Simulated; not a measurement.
Write a Python script for the Python package of the program (0.2.0) that makes harmonic frequencies at the relaxed geometry of CH₆OSSn, SMILES SC[O][SnH3]. Settings (for the species named): r2SCAN, def2-SVP basis, multiplicity 1.

Input file `ch6ossn.xyz`:
```text
10

S     2.04600   -0.20350    0.82120
C     0.54370   -1.09110    0.21740
O    -0.04360   -0.46350   -0.92480
Sn   -1.15500    1.00920   -0.31090
H     2.67990   -0.31080   -0.43240
H     0.88720   -2.08700   -0.07660
H    -0.16370   -1.21790    1.04390
H    -0.27720    2.20090    0.59470
H    -1.94920    1.78310   -1.66190
H    -2.48500    0.32950    0.73240
```

`freq_ch6ossn.py`
```python
'''Vibrations of CH6OSSn.'''

from dataclasses import dataclass
import itertools

import dft
from ase.data import atomic_numbers, covalent_radii
import numpy as np


@dataclass(frozen=True)
class Settings:
    basis: str = 'def2-SVP'
    functional: str = 'r2scan'


cfg = Settings()


def main() -> None:
    geometry = dft.Crystal.molecule_from_extxyz('ch6ossn.xyz')

    calc = geometry.calculation().basis(gaussian=cfg.basis).functional(cfg.functional)
    symbols = [site.symbol for site in geometry.cartesian_sites]
    start = np.array([site.position_ang for site in geometry.cartesian_sites], dtype=float)
    r = calc.relax(force_tolerance=0.003, max_steps=100).run(threads=1).report
    end = np.array(r['positions_ang'])

    # pairs closer than 1.2 times the sum of covalent radii, before or after
    radius = [covalent_radii[atomic_numbers[s]] for s in symbols]
    span = lambda where, i, j: np.linalg.norm(where[i] - where[j])
    bonded = [(i, j) for i, j in itertools.combinations(range(len(symbols)), 2) if min(span(start, i, j), span(end, i, j)) < 1.2 * (radius[i] + radius[j])]
    print('pair        before    after (A)')
    for i, j in bonded:
        print(f'{symbols[i]}{i}-{symbols[j]}{j}'.ljust(10), f'{span(start, i, j):8.4f} {span(end, i, j):8.4f}')
    for first, second in list(itertools.combinations(bonded, 2)):
        shared = set(first) & set(second)
        if shared and symbols[(j := shared.pop())] != 'H':
            i, k = sorted((set(first) | set(second)) - {j})
            u, v = end[i] - end[j], end[k] - end[j]
            angle = np.degrees(np.arccos(np.clip(u @ v / np.linalg.norm(u) / np.linalg.norm(v), -1, 1)))
            print(f'final angle {symbols[i]}{i}-{symbols[j]}{j}-{symbols[k]}{k}: {angle:.2f} deg')

    # same settings at the minimum
    minimum = dft.Crystal.molecule()
    for symbol, place in zip(symbols, end):
        minimum = minimum.atom(symbol, place.tolist())
    vibrating = (
        minimum.calculation()
        .basis(gaussian=cfg.basis)
        .functional(cfg.functional)
        .phonons(temperatures=(298.15, 498.15, 100))
    )
    vib = vibrating.run(threads=1).report['vibrations']
    sums = vib['harmonic_sums']
    modes = [m['omega_inv_cm'] for m in sums['modes_at_gamma'] if m['rigid_motion'] == 'no']
    for number, w in enumerate(modes, start=1):
        print(f'mode {number:2d} {w:9.1f} 1/cm {w / 8065.544 * 1000:8.2f} meV')
    print('imaginary modes:', sum(w < 0 for w in modes), ' zero-point energy:', round(sums['zero_point_energy_ev'], 4), 'eV')
    print('T (K)   F_vib (eV)   S_vib (meV/K)   C_vib (meV/K)')
    for row in zip(sums['temperatures_k'], sums['vibrational_free_energy_ev'], vib['entropy_ev_per_k'], vib['heat_capacity_ev_per_k']):
        print(f'{row[0]:6.1f} {row[1]:11.4f} {1000 * row[2]:13.4f} {1000 * row[3]:15.4f}')


if __name__ == '__main__':
    main()
```

`python freq_ch6ossn.py` gives:
```text
pair        before    after (A)
S0-C1        1.8464   1.8584
S0-H4        1.4088   1.3530
C1-O2        1.4295   1.3732
C1-H5        1.0937   1.1040
C1-H6        1.0953   1.1109
O2-Sn3       1.9445   2.0245
Sn3-H7       1.7352   1.7081
Sn3-H8       1.7478   1.7103
Sn3-H9       1.8219   1.7120
final angle C1-S0-H4: 95.43 deg
final angle S0-C1-O2: 114.72 deg
final angle S0-C1-H5: 107.82 deg
final angle S0-C1-H6: 102.10 deg
final angle O2-C1-H5: 109.34 deg
final angle O2-C1-H6: 114.33 deg
final angle C1-O2-Sn3: 119.00 deg
final angle H5-C1-H6: 108.05 deg
final angle O2-Sn3-H7: 109.71 deg
final angle O2-Sn3-H8: 99.73 deg
final angle O2-Sn3-H9: 108.26 deg
final angle H7-Sn3-H8: 111.48 deg
final angle H7-Sn3-H9: 114.01 deg
final angle H8-Sn3-H9: 112.64 deg
mode  1      85.9 1/cm    10.65 meV
mode  2     156.5 1/cm    19.40 meV
mode  3     161.2 1/cm    19.99 meV
mode  4     339.5 1/cm    42.09 meV
mode  5     402.6 1/cm    49.91 meV
mode  6     488.9 1/cm    60.61 meV
mode  7     509.2 1/cm    63.14 meV
mode  8     529.4 1/cm    65.64 meV
mode  9     636.2 1/cm    78.88 meV
mode 10     688.0 1/cm    85.30 meV
mode 11     695.5 1/cm    86.23 meV
mode 12     715.4 1/cm    88.69 meV
mode 13     784.6 1/cm    97.28 meV
mode 14    1038.9 1/cm   128.81 meV
mode 15    1141.5 1/cm   141.53 meV
mode 16    1256.3 1/cm   155.76 meV
mode 17    1319.9 1/cm   163.65 meV
mode 18    1473.5 1/cm   182.69 meV
mode 19    1921.3 1/cm   238.21 meV
mode 20    1942.8 1/cm   240.88 meV
mode 21    1945.5 1/cm   241.22 meV
mode 22    2682.5 1/cm   332.58 meV
mode 23    2968.6 1/cm   368.06 meV
mode 24    3072.5 1/cm   380.94 meV
imaginary modes: 0  zero-point energy: 1.6711 eV
T (K)   F_vib (eV)   S_vib (meV/K)   C_vib (meV/K)
 298.1      1.5898        0.6374          0.7649
 398.1      1.5135        0.8882          0.9714
 498.1      1.4127        1.1242          1.1353
```

The frequencies are harmonic and unscaled, in a modest basis. The result belongs to the one conformer reached from this start, and soft torsions count as harmonic oscillators. def2 sets replace the cores of elements past krypton by effective core potentials. It ran for 3.9 min on 1 thread of Intel(R) Xeon(R) Platinum 8488C (Sapphire Rapids) (shared host), peak memory 0.25 GiB.

(A comment or docstring line of the script was reworded after the run, the code is as it ran; lines on the test bed's own set-up are left out of the output.)
